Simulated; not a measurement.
# MoTe2: the cell at several levels of theory

Cell and atoms of a MoTe2 bilayer, stacking AA are relaxed in turn with PBE-D3(BJ), r2SCAN+rVV10 and PBE-D4. This is a trial cell built on a prototype, not taken from a measured structure, and it needn't be the compound's ground state.

Program: an electronic-structure code. PAW datasets, plane waves, zero pressure. All values are calculated for a non-magnetic cell, which may be hypothetical.

**1. The cell**

In-plane lattice: a = 3.961 Å, b = 3.961 Å, γ = 120.0°; thickness between the outer nuclei 10.87 Å. Mo has 6 Te at 2.99 Å; Te has 3 Mo at 2.99 Å and 1 Te at 3.13 Å; Te has 3 Mo at 2.99 Å.

As a file:

```
Mo Te
1.0
     3.96065    0.00000    0.00000
    -1.98032    3.43002    0.00000
     0.00000    0.00000   28.00000
Mo Te
2 4
Direct
  0.33333 0.66667 0.37500
  0.33333 0.66667 0.62500
  0.66667 0.33333 0.44405
  0.66667 0.33333 0.30594
  0.66667 0.33333 0.69406
  0.66667 0.33333 0.55595
```
Periodic in the plane only; c spans the vacuum.

**2. Relaxing with PBE-D3(BJ)**

File input.yaml:

```yaml
crystal:
  lattice:
    - [3.96064994, 0.0, 0.0]
    - [-1.98032497, 3.4300234635, 0.0]
    - [0.0, 0.0, 28.0]
  atoms:
    - { symbol: Mo, position: [0.3333333333, 0.6666666667, 0.37499837] }
    - { symbol: Te, position: [0.6666666667, 0.3333333333, 0.4440535714] }
    - { symbol: Te, position: [0.6666666667, 0.3333333333, 0.3059431686] }
    - { symbol: Mo, position: [0.3333333333, 0.6666666667, 0.62500163] }
    - { symbol: Te, position: [0.6666666667, 0.3333333333, 0.6940568314] }
    - { symbol: Te, position: [0.6666666667, 0.3333333333, 0.5559464286] }
  periodic: [true, true, false]
kpoints:
  mp_grid: { grid: [6, 6, 1] }
hamiltonian:
  xc: pbe
  dispersion: d3bj
scf:
  occupations: { method: fermi_dirac, width: 0.02 }
relax:
  f_tol: 0.005
  cell: {}
```

Command:

```console
$ dft run input.yaml --threads 4 --pin off --max-ram 5529MiB --backend cpu --events-out ev --progress --plain --runs-dir out
```

Output:

```text
Warning: crystal.periodic: the lattice vector that does not repeat stood 0.000° off the slab's normal, 28.000 Å along it as the deck builds it. The run solves the slab on a vector along the normal, 45.534 Å long, with every atom where it was (on the deck's vector they left 17.13 Å outside them, and the widest stretch free of ions among them is 3.13 Å). A fractional position that the run reports is one of the run's cell, which starts as this one, and not of the deck's: it goes into a deck with that cell's vectors. The slab on that cell runs as it stands in a deck that lists each atom with its symbol and moment, types crystal.periodic and leaves out crystal.checkpoint, crystal.saddle_side, crystal.structure_sha256, crystal.space_group, crystal.setting, crystal.reduce_to_primitive, crystal.supercell, crystal.defects and each atom's wyckoff. Where those keys changed the vectors of the plane, lay the indices of each lattice_plane and lattice_line anew on these rows. Along the normal they count this vector already. An outside_sphere can name other atoms there (type this run's as sites). In the order of the run's atom list the slab is: crystal.lattice: [[3.96064994, 0.0, 0.0], [-1.98032497, 3.4300234635, 0.0], [0.0, -0.0, 45.534365116800004]]; position: [0.3333333332999999, 0.6666666666999999, 0.23059406523109768]; position: [0.6666666667, 0.3333333332999999, 0.2730575021153118]; position: [0.6666666667, 0.3333333332999999, 0.18813062834688352]; position: [0.3333333332999999, 0.6666666666999999, 0.3843261149048791]; position: [0.6666666667, 0.3333333332999999, 0.4267895517890932]; position: [0.6666666667, 0.3333333332999999, 0.34186267802066495];
Warning: RAYON_NUM_THREADS=4 ignored (pool sized by the plan → 4); use --threads N
crystal.periodic: the lattice vector that does not repeat stood 0.000° off the slab's normal, 28.000 Å along it as the deck builds it. The run solves the slab on a vector along the normal, 45.534 Å long, with every atom where it was (on the deck's vector they left 17.13 Å outside them, and the widest stretch free of ions among them is 3.13 Å). A fractional position that the run reports is one of the run's cell, which starts as this one, and not of the deck's: it goes into a deck with that cell's vectors. The slab on that cell runs as it stands in a deck that lists each atom with its symbol and moment, types crystal.periodic and leaves out crystal.checkpoint, crystal.saddle_side, crystal.structure_sha256, crystal.space_group, crystal.setting, crystal.reduce_to_primitive, crystal.supercell, crystal.defects and each atom's wyckoff. Where those keys changed the vectors of the plane, lay the indices of each lattice_plane and lattice_line anew on these rows. Along the normal they count this vector already. An outside_sphere can name other atoms there (type this run's as sites). In the order of the run's atom list the slab is: crystal.lattice: [[3.96064994, 0.0, 0.0], [-1.98032497, 3.4300234635, 0.0], [0.0, -0.0, 45.534365116800004]]; position: [0.3333333332999999, 0.6666666666999999, 0.23059406523109768]; position: [0.6666666667, 0.3333333332999999, 0.2730575021153118]; position: [0.6666666667, 0.3333333332999999, 0.18813062834688352]; position: [0.3333333332999999, 0.6666666666999999, 0.3843261149048791]; position: [0.6666666667, 0.3333333332999999, 0.4267895517890932]; position: [0.6666666667, 0.3333333332999999, 0.34186267802066495];
Engine: dft, aarch64-unknown-linux-gnu
Pseudopotentials: kind: paw
Pseudopotential: Mo, paw, valence charge 14, recommended cutoff 420 eV (normal), Mo.paw
Pseudopotential: Te, paw, valence charge 16, recommended cutoff 420 eV (normal), Te.paw
Functional definition: PBE
  parameter kappa = 0.804
  parameter beta = 0.06672455060314922
  exchange = pbe_x(kappa = kappa, mu = beta*pi^2/3)
  correlation = pbe_c(beta = beta)
Crystal: 6 atoms, lattice volume = 618.590 Å³
Basis set: ecut = 420 eV, 12249 PW (Γ), exchange–correlation on 54×54×640 points (8 copies of the dense FFT grid, shifted against one another)
Bands: 56, of which v1, the nominal top of the filled ones, is band 46 counted from 1 (45 counted from 0)
Symmetry: 12 space group operations
Space group: P-6m2 (ITA 187), of the structure as read, at distance tolerance 8.5e-5 Å
k-points: 7 of 36 (time reversal used)
Non-local potential: Mo, projectors of the file, l = 0: 3, l = 1: 2, l = 2: 2, l = 3: 1
Non-local potential: Te, projectors of the file, l = 0: 2, l = 1: 2, l = 2: 2, l = 3: 2
PAW form: soft (Blöchl's): semilocal exchange-correlation on the pseudo side does not see the compensation charge
PAW one-centre angular grid: Mo, 590 points (default); XC on 64 Gauss nodes
PAW one-centre angular grid: Te, 590 points (default); XC on 64 Gauss nodes
Initial density: superposition of atomic densities (neutral atoms: chi_scale 0, normalization atom), corrected by the library's trained network
Initial wavefunctions: pseudopotential atomic-orbital guess
Functional: x = pbe(κ = 0.804, μ = 0.2195149727645171), c = pbe(β = 0.06672455060314922)
SCF iter   1: F=—  HF=-37832.787490 eV  |F-HF|=—  |Δ(HF+E_count)|=         —  Δρ=2.17e-3  dr2=4.70e-2  ethr=1.77e-3  ⟨swp⟩=14.7  Hψ=2313  notcnv=0
preconditioner: auto → LDOS  [insulator: Δε(μ)=0.294 eV  Ē_g=5.956 eV  σ=0.020 eV  W_gap=0.71  n_scr=94 (ndim 8)  ℏωp=9.0 eV  f_vac=0.678  D(μ)=2.14/eV (n_scr^D=10)  ε∞_Penn≈3.3  β→1.0]
SCF iter   2: F=—  HF=-37832.812928 eV  |F-HF|=—  |Δ(HF+E_count)|=   2.54e-2  Δρ=1.82e-3  dr2=2.37e-1  ethr=5.10e-5  ⟨swp⟩=4.6  Hψ=930  notcnv=0  defer=13
SCF iter   3: F=—  HF=-37832.797218 eV  |F-HF|=—  |Δ(HF+E_count)|=   1.57e-2  Δρ=6.49e-4  dr2=2.32e-2  ethr=5.10e-5  ⟨swp⟩=4.0  Hψ=615  notcnv=0  defer=13
SCF iter   4: F=—  HF=-37832.797136 eV  |F-HF|=—  |Δ(HF+E_count)|=   8.23e-5  Δρ=8.20e-4  dr2=1.98e-2  ethr=2.52e-5  ⟨swp⟩=3.0  Hψ=623  notcnv=0  defer=13
SCF iter   5: F=—  HF=-37832.795743 eV  |F-HF|=—  |Δ(HF+E_count)|=   1.39e-3  Δρ=2.81e-4  dr2=2.52e-3  ethr=2.15e-5  ⟨swp⟩=1.6  Hψ=417  notcnv=0  defer=13
SCF iter   6: F=—  HF=-37832.795607 eV  |F-HF|=—  |Δ(HF+E_count)|=   1.35e-4  Δρ=5.09e-5  dr2=4.36e-5  ethr=2.74e-6  ⟨swp⟩=2.3  Hψ=481  notcnv=0  defer=13
SCF iter   7: F=—  HF=-37832.795734 eV  |F-HF|=—  |Δ(HF+E_count)|=   1.26e-4  Δρ=9.58e-6  dr2=1.68e-6  ethr=4.73e-8  ⟨swp⟩=2.9  Hψ=551  notcnv=0  defer=13
SCF iter   8: F=-37832.795735 eV  HF=-37832.795735 eV  |F-HF|=2.66e-7  |Δ(HF+E_count)|=   1.10e-6  Δρ=2.88e-6  dr2=4.17e-8  ethr=1.09e-10  ⟨swp⟩=5.1  Hψ=1934  notcnv=0
SCF 1 converged in 8 iterations: F = -37832.795735 eV  dr2 = 4.17e-8
relax step   1: F+E_penalty+E_count = -37832.79573495 eV  Δ(F+E_penalty+E_count) = +0.000e0 eV  max|allowed force component| = 3.149e0 eV/Å  Δτ_max = 0.0000 Å  P = -21.544 N/m  Ω = 618.590 Å³  fix = [c, alpha, beta]  reactions: c -0.000 N/m  (8 SCF iters, dr2 threshold 1.00e-7 eV, accepted)
Crystal: 6 atoms, lattice volume = 594.876 Å³
Basis set: ecut = 420 eV, 11793 PW (Γ), exchange–correlation on 54×54×640 points (8 copies of the dense FFT grid, shifted against one another)
Initial density: handed on by an earlier stage of this run
Initial wavefunctions: those handed on with the density
iter 1 solved again at ethr=3.71e-4 eV; its pass at ethr=3.10e-3 eV (dr2=3.42e-1 eV) is discarded
SCF iter   1: F=—  HF=-37834.870531 eV  |F-HF|=—  |Δ(HF+E_count)|=         —  Δρ=5.64e-3  dr2=3.47e-1  ethr=3.71e-4  ⟨swp⟩=2.3  Hψ=2635  notcnv=0
preconditioner: auto → LDOS  [insulator: Δε(μ)=0.096 eV  Ē_g=6.463 eV  σ=0.020 eV  W_gap=0.69  n_scr=94 (ndim 8)  ℏωp=9.1 eV  f_vac=0.684  D(μ)=2.56/eV (n_scr^D=12)  ε∞_Penn≈3.0  β→1.0]
SCF iter   2: F=—  HF=-37835.054188 eV  |F-HF|=—  |Δ(HF+E_count)|=   1.84e-1  Δρ=9.37e-3  dr2=2.13e0  ethr=3.71e-4  ⟨swp⟩=4.7  Hψ=853  notcnv=0  defer=4  recentre
SCF iter   3: F=—  HF=-37834.853765 eV  |F-HF|=—  |Δ(HF+E_count)|=   2.00e-1  Δρ=3.44e-3  dr2=2.60e-1  ethr=3.71e-4  ⟨swp⟩=4.0  Hψ=794  notcnv=0  defer=13
SCF iter   4: F=—  HF=-37834.831593 eV  |F-HF|=—  |Δ(HF+E_count)|=   2.22e-2  Δρ=8.35e-4  dr2=1.73e-2  ethr=2.83e-4  ⟨swp⟩=3.0  Hψ=583  notcnv=0  defer=13
SCF iter   5: F=—  HF=-37834.829788 eV  |F-HF|=—  |Δ(HF+E_count)|=   1.81e-3  Δρ=3.13e-4  dr2=3.60e-4  ethr=1.88e-5  ⟨swp⟩=3.0  Hψ=657  notcnv=0  defer=13
SCF iter   6: F=—  HF=-37834.830022 eV  |F-HF|=—  |Δ(HF+E_count)|=   2.34e-4  Δρ=7.45e-5  dr2=2.20e-5  ethr=3.91e-7  ⟨swp⟩=3.6  Hψ=747  notcnv=0  defer=13
SCF iter   7: F=—  HF=-37834.830041 eV  |F-HF|=—  |Δ(HF+E_count)|=   1.95e-5  Δρ=1.64e-5  dr2=1.71e-6  ethr=2.39e-8  ⟨swp⟩=3.3  Hψ=715  notcnv=0  defer=13
SCF iter   8: F=-37834.830044 eV  HF=-37834.830043 eV  |F-HF|=5.40e-7  |Δ(HF+E_count)|=   1.93e-6  Δρ=5.63e-6  dr2=8.72e-8  ethr=6.52e-10  ⟨swp⟩=7.0  Hψ=1697  notcnv=0
SCF 2 converged in 8 iterations: F = -37834.830044 eV  dr2 = 8.72e-8
relax step   2: F+E_penalty+E_count = -37834.83004352 eV  Δ(F+E_penalty+E_count) = -2.034e0 eV  max|allowed force component| = 1.013e0 eV/Å  Δτ_max = 0.1951 Å  P = -17.470 N/m  Ω = 594.876 Å³  energy of the carried Pulay correction = +9.894e-4 eV  fix = [c, alpha, beta]  reactions: c -0.000 N/m  (8 SCF iters, dr2 threshold 6.00e-7 eV, accepted)
Crystal: 6 atoms, lattice volume = 537.181 Å³
Basis set: ecut = 420 eV, 10521 PW (Γ), exchange–correlation on 54×54×640 points (8 copies of the dense FFT grid, shifted against one another)
iter 1 solved again at ethr=2.79e-4 eV; its pass at ethr=3.10e-3 eV (dr2=2.57e-1 eV) is discarded
SCF iter   1: F=—  HF=-37835.586223 eV  |F-HF|=—  |Δ(HF+E_count)|=         —  Δρ=3.84e-3  dr2=2.58e-1  ethr=2.79e-4  ⟨swp⟩=3.1  Hψ=2621  notcnv=0
preconditioner: auto → LDOS  [insulator: Δε(μ)=0.247 eV  Ē_g=7.099 eV  σ=0.020 eV  W_gap=0.76  n_scr=70 (ndim 8)  ℏωp=9.6 eV  f_vac=0.685  D(μ)=2.18/eV (n_scr^D=12)  ε∞_Penn≈2.8  β→1.0]
SCF iter   2: F=—  HF=-37835.929930 eV  |F-HF|=—  |Δ(HF+E_count)|=   3.44e-1  Δρ=1.09e-2  dr2=3.17e0  ethr=2.79e-4  ⟨swp⟩=5.9  Hψ=1093  notcnv=0  defer=2  recentre
preconditioner: auto → Resta (q_TF=auto, 2.033 Å⁻¹)  ε∞=2.8  [insulator: Δε(μ)=0.210 eV  Ē_g=7.145 eV  σ=0.020 eV  W_gap=0.99  n_scr=70 (ndim 8)  ℏωp=9.6 eV  f_vac=0.686  D(μ)=0.06/eV (n_scr^D=0)  ε∞_Penn≈2.8  vacuum switching on, ρ_ref=3.7e-3 e/Å³  β→0.5]
SCF iter   3: F=—  HF=-37835.554824 eV  |F-HF|=—  |Δ(HF+E_count)|=   3.75e-1  Δρ=1.46e-3  dr2=1.92e-2  ethr=2.79e-4  ⟨swp⟩=4.7  Hψ=947  notcnv=0  defer=19
SCF iter   4: F=—  HF=-37835.555719 eV  |F-HF|=—  |Δ(HF+E_count)|=   8.94e-4  Δρ=8.56e-4  dr2=9.15e-3  ethr=2.09e-5  ⟨swp⟩=3.0  Hψ=796  notcnv=0  defer=19
SCF iter   5: F=—  HF=-37835.555393 eV  |F-HF|=—  |Δ(HF+E_count)|=   3.26e-4  Δρ=2.31e-4  dr2=1.73e-4  ethr=9.94e-6  ⟨swp⟩=2.6  Hψ=539  notcnv=0  defer=19
SCF iter   6: F=—  HF=-37835.555511 eV  |F-HF|=—  |Δ(HF+E_count)|=   1.17e-4  Δρ=9.40e-5  dr2=1.15e-4  ethr=1.88e-7  ⟨swp⟩=3.9  Hψ=925  notcnv=0  defer=19
SCF iter   7: F=—  HF=-37835.555497 eV  |F-HF|=—  |Δ(HF+E_count)|=   1.34e-5  Δρ=3.48e-5  dr2=1.07e-5  ethr=1.25e-7  ⟨swp⟩=2.9  Hψ=741  notcnv=0  defer=19
SCF iter   8: F=—  HF=-37835.555498 eV  |F-HF|=—  |Δ(HF+E_count)|=   3.43e-7  Δρ=1.36e-5  dr2=2.07e-6  ethr=1.16e-8  ⟨swp⟩=3.4  Hψ=763  notcnv=0  defer=19
SCF iter   9: F=-37835.555498 eV  HF=-37835.555498 eV  |F-HF|=1.93e-8  |Δ(HF+E_count)|=   1.75e-8  Δρ=2.69e-6  dr2=6.08e-8  ethr=6.52e-10  ⟨swp⟩=6.9  Hψ=1558  notcnv=0
SCF 3 converged in 9 iterations: F = -37835.555498 eV  dr2 = 6.08e-8
relax step   3: F+E_penalty+E_count = -37835.55549774 eV  Δ(F+E_penalty+E_count) = -7.255e-1 eV  max|allowed force component| = 6.521e-1 eV/Å  Δτ_max = 0.0667 Å  P = -6.735 N/m  Ω = 537.181 Å³  energy of the carried Pulay correction = +3.567e-3 eV  fix = [c, alpha, beta]  reactions: c -0.000 N/m  (9 SCF iters, dr2 threshold 6.00e-7 eV, accepted)
[... 13 lines left out ...]
relax step   4: F+E_penalty+E_count = -37835.98963951 eV  Δ(F+E_penalty+E_count) = -4.341e-1 eV  max|allowed force component| = 1.796e-1 eV/Å  Δτ_max = 0.1943 Å  P = -2.479 N/m  Ω = 499.728 Å³  energy of the carried Pulay correction = +5.383e-3 eV  fix = [c, alpha, beta]  reactions: c -0.000 N/m  (8 SCF iters, dr2 threshold 6.00e-7 eV, accepted)
[... 14 lines left out ...]
relax step   5: F+E_penalty+E_count = -37836.06342200 eV  Δ(F+E_penalty+E_count) = -7.378e-2 eV  max|allowed force component| = 2.366e-2 eV/Å  Δτ_max = 0.1941 Å  P = +0.104 N/m  Ω = 483.087 Å³  energy of the carried Pulay correction = +6.229e-3 eV  fix = [c, alpha, beta]  reactions: c +0.000 N/m  (9 SCF iters, dr2 threshold 6.00e-7 eV, accepted)
[... 13 lines left out ...]
relax step   6: F+E_penalty+E_count = -37836.06381424 eV  Δ(F+E_penalty+E_count) = -3.922e-4 eV  max|allowed force component| = 9.441e-3 eV/Å  Δτ_max = 0.0345 Å  P = +0.008 N/m  Ω = 482.991 Å³  energy of the carried Pulay correction = +6.234e-3 eV  fix = [c, alpha, beta]  reactions: c +0.000 N/m  (9 SCF iters, dr2 threshold 3.50e-8 eV, accepted)
[... 12 lines left out ...]
relax step   7: F+E_penalty+E_count = -37836.06390728 eV  Δ(F+E_penalty+E_count) = -9.304e-5 eV  max|allowed force component| = 3.106e-3 eV/Å  Δτ_max = 0.0113 Å  P = -0.015 N/m  Ω = 483.071 Å³  energy of the carried Pulay correction = +6.230e-3 eV  fix = [c, alpha, beta]  reactions: c -0.000 N/m  (8 SCF iters, dr2 threshold 5.57e-9 eV, accepted)
Basis set: ecut = 420 eV, 9387 PW (Γ), exchange–correlation on 48×48×640 points (8 copies of the dense FFT grid, shifted against one another)
Initial wavefunctions: pseudopotential atomic-orbital guess (no wavefunctions were taken with the density)
iter 1 solved again at ethr=9.33e-8 eV; its pass at ethr=3.10e-3 eV (dr2=8.59e-5 eV) is discarded
SCF iter   1: F=—  HF=-37836.059062 eV  |F-HF|=—  |Δ(HF+E_count)|=         —  Δρ=1.28e-4  dr2=1.00e-5  ethr=9.33e-8  ⟨swp⟩=7.3  Hψ=4369  notcnv=0
preconditioner: auto → Resta (q_TF=auto, 2.069 Å⁻¹)  ε∞=2.9  [insulator: Δε(μ)=1.104 eV  Ē_g=7.304 eV  σ=0.020 eV  W_gap=1.00  n_scr=28 (ndim 8)  ℏωp=10.1 eV  f_vac=0.666  D(μ)=0.00/eV (n_scr^D=0)  ε∞_Penn≈2.9  vacuum switching on, ρ_ref=3.9e-3 e/Å³]
SCF iter   2: F=—  HF=-37836.059070 eV  |F-HF|=—  |Δ(HF+E_count)|=   8.10e-6  Δρ=6.42e-5  dr2=2.50e-6  ethr=1.09e-8  ⟨swp⟩=2.1  Hψ=701  notcnv=0
SCF iter   3: F=—  HF=-37836.059178 eV  |F-HF|=—  |Δ(HF+E_count)|=   1.08e-4  Δρ=1.36e-5  dr2=1.33e-6  ethr=2.72e-9  ⟨swp⟩=3.0  Hψ=803  notcnv=0
SCF iter   4: F=—  HF=-37836.059178 eV  |F-HF|=—  |Δ(HF+E_count)|=   2.67e-8  Δρ=7.99e-6  dr2=7.26e-7  ethr=1.45e-9  ⟨swp⟩=3.0  Hψ=612  notcnv=0
SCF iter   5: F=—  HF=-37836.059178 eV  |F-HF|=—  |Δ(HF+E_count)|=   2.97e-8  Δρ=3.32e-6  dr2=1.15e-7  ethr=7.89e-10  ⟨swp⟩=2.0  Hψ=489  notcnv=0
SCF iter   6: F=—  HF=-37836.059178 eV  |F-HF|=—  |Δ(HF+E_count)|=   5.95e-9  Δρ=8.40e-7  dr2=9.11e-9  ethr=1.24e-10  ⟨swp⟩=2.3  Hψ=541  notcnv=0
SCF iter   7: F=—  HF=-37836.059178 eV  |F-HF|=—  |Δ(HF+E_count)|=  9.46e-10  Δρ=1.96e-7  dr2=5.51e-10  ethr=9.90e-12  ⟨swp⟩=2.9  Hψ=723  notcnv=0
SCF iter   8: F=-37836.059178 eV  HF=-37836.059178 eV  |F-HF|=2.11e-10  |Δ(HF+E_count)|=  1.82e-10  Δρ=4.99e-8  dr2=9.09e-12  ethr=1.00e-12  ⟨swp⟩=9.0  Hψ=2700  notcnv=0
SCF 8 converged in 8 iterations: F = -37836.059178 eV  dr2 = 9.09e-12
relax step   8: F+E_penalty+E_count = -37836.05917823 eV  Δ(F+E_penalty+E_count) = +4.729e-3 eV  max|allowed force component| = 2.605e-3 eV/Å  Δτ_max = 0.0000 Å  P = -0.036 N/m  Ω = 483.071 Å³  fix = [c, alpha, beta]  reactions: c -0.000 N/m  stress off target by 3.61e-2 N/m on what of the cell is left free  SCF on the basis re-selected at this cell (its energy is not comparable with the rows above)  (8 SCF iters)
basis re-selected at this cell: Δ(F+E_penalty+E_count) = +4.729e-3 eV, ΔP = -0.021 N/m vs the last step (what re-selecting the basis moved, of the pressure what is left beyond the Pulay correction that the steps carried, after the strain that the cell walked since its last selection, with what the two solves' SCF thresholds leave and, on support functions, any second-order correction that the steps lacked; it is no measure of the basis error at this ecutwfc). The dense FFT grid was sized anew with the basis: this SCF ran on 24×24×320 points, the steps before it on 27×27×320, so part of this shift can come from that change (see relax.cell in the input reference). This SCF's stress stands 3.61e-2 N/m from its target on what of the cell is left free (relax.cell.stress_2d_tol is 5.00e-2 N/m) and its largest allowed force component is 2.61e-3 eV/Å (relax.f_tol is 5.00e-3 eV/Å): within both
SCF converged after 8 iterations
Free energy (F): -37836.059178 eV
Harris-Foulkes:  -37836.059178 eV  (|F-HF|=2.11e-10)
Internal energy: -37836.059178 eV  (E = F + TS)
E sigma→0 (E₀):  -37836.059178 eV
Fermi energy:    -4.260236 eV
--- Per-component energies (eV) ---
  E_band       = -2720.138184
  E_kinetic    = 1609.211424
  E_local      = -486095.362904  (includes V_loc(G=0)·N_el)
  E_nonlocal   = -952.647917
  E_hartree    = 242702.872308
  E_xc         = -865.636148
  E_vxc        = -876.669153  (∫ρ·V_xc dr)
  E_paw        = -25053.941736  (= ΣΔE_a)
  E_vpaw       = -1810.414256  (= ΣTr[D̂ρ^β])
  E_aug_tail   = -0.000622  (compensation charges beyond the density's cutoff)
  E_ewald      = 230822.133692
  E_disp       = -2.687275  (pairwise vdW)
  E_smearing   = -0.000000  (= −TS)
  E_closure    = 0.000000  (closes the sum)
  Σ components = -37836.059178   (vs F -37836.059178, Δ=0.00e0)
--- Forces (eV/Å), atoms counted from 1 ---
  atom   1  Mo    -0.00000000     0.00000000     0.00260521
  atom   2  Te     0.00000000    -0.00000000    -0.00235262
  atom   3  Te    -0.00000000    -0.00000000    -0.00061678
  atom   4  Mo     0.00000000     0.00000000    -0.00260521
  atom   5  Te    -0.00000000    -0.00000000     0.00061678
  atom   6  Te     0.00000000    -0.00000000     0.00235262
  max |Σ_I F_I| component: 9.25e-18 eV/Å
--- 2D stress c σ (N/m, compression-positive) ---
       -0.036131       0.000000       0.000000
        0.000000      -0.036131       0.000000
        0.000000       0.000000       0.000000
  P = ½ c Tr σ = -0.0361 N/m
--- Relaxed structure (7 steps of the walk, 7 accepted, 1 SCFs on fresh bases) ---
  F+E_penalty+E_count = -37836.05917823 eV   max|allowed force component| = 2.605e-3 eV/Å   (the final SCF, on the basis selected at the relaxed cell)
  cell:  # Å, volume = 483.0710 Å³
    - [3.5000200649415976, 0.0, 0.0]
    - [-1.7500100324707988, 3.031106289994684, 0.0]
    - [0.0, 0.0, 45.534365116800004]
  atoms:
    - { symbol: Mo, position: [0.33333333333333337, 0.6666666666666667, 0.22363181353796882] }
    - { symbol: Te, position: [0.6666666666666669, 0.3333333333333335, 0.26356962858262045] }
    - { symbol: Te, position: [0.6666666666666669, 0.3333333333333335, 0.1837111567635752] }
    - { symbol: Mo, position: [0.33333333333333337, 0.6666666666666667, 0.39128836659800803] }
    - { symbol: Te, position: [0.6666666666666669, 0.3333333333333335, 0.43120902337240163] }
    - { symbol: Te, position: [0.6666666666666669, 0.3333333333333335, 0.35135055155335637] }
```

Wall time 37 s (4 threads of Arm Neoverse V2, shared host); peak memory 1 GiB.

The path of the relaxation:

```tsv
step	energy change (meV/atom)	largest force (eV/Å)	area (Å²/atom)
1	0.0	3.1492	2.264
2	-339.1	1.0134	2.177
3	-460.0	0.6521	1.966
4	-532.3	0.1796	1.829
5	-544.6	0.0237	1.768
6	-544.7	0.0094	1.768
7	-544.7	0.0031	1.768
8	-543.9	0.0026	1.768
```

The table lists every geometry solved, with passes on a fresh basis, whose energies don't compare exactly with the rows above.

|  | before | after | change |
| --- | --- | --- | --- |
| a (Å) | 3.961 | 3.500 | -11.63 % |
| area (Å²/atom) | 2.264 | 1.768 | -21.91 % |
| shortest distance (Å) | 2.995 | 2.718 | -9.24 % |
| thickness (Å) | 10.867 | 11.270 | +0.402 Å |

(Continued in part 2 of 3.)
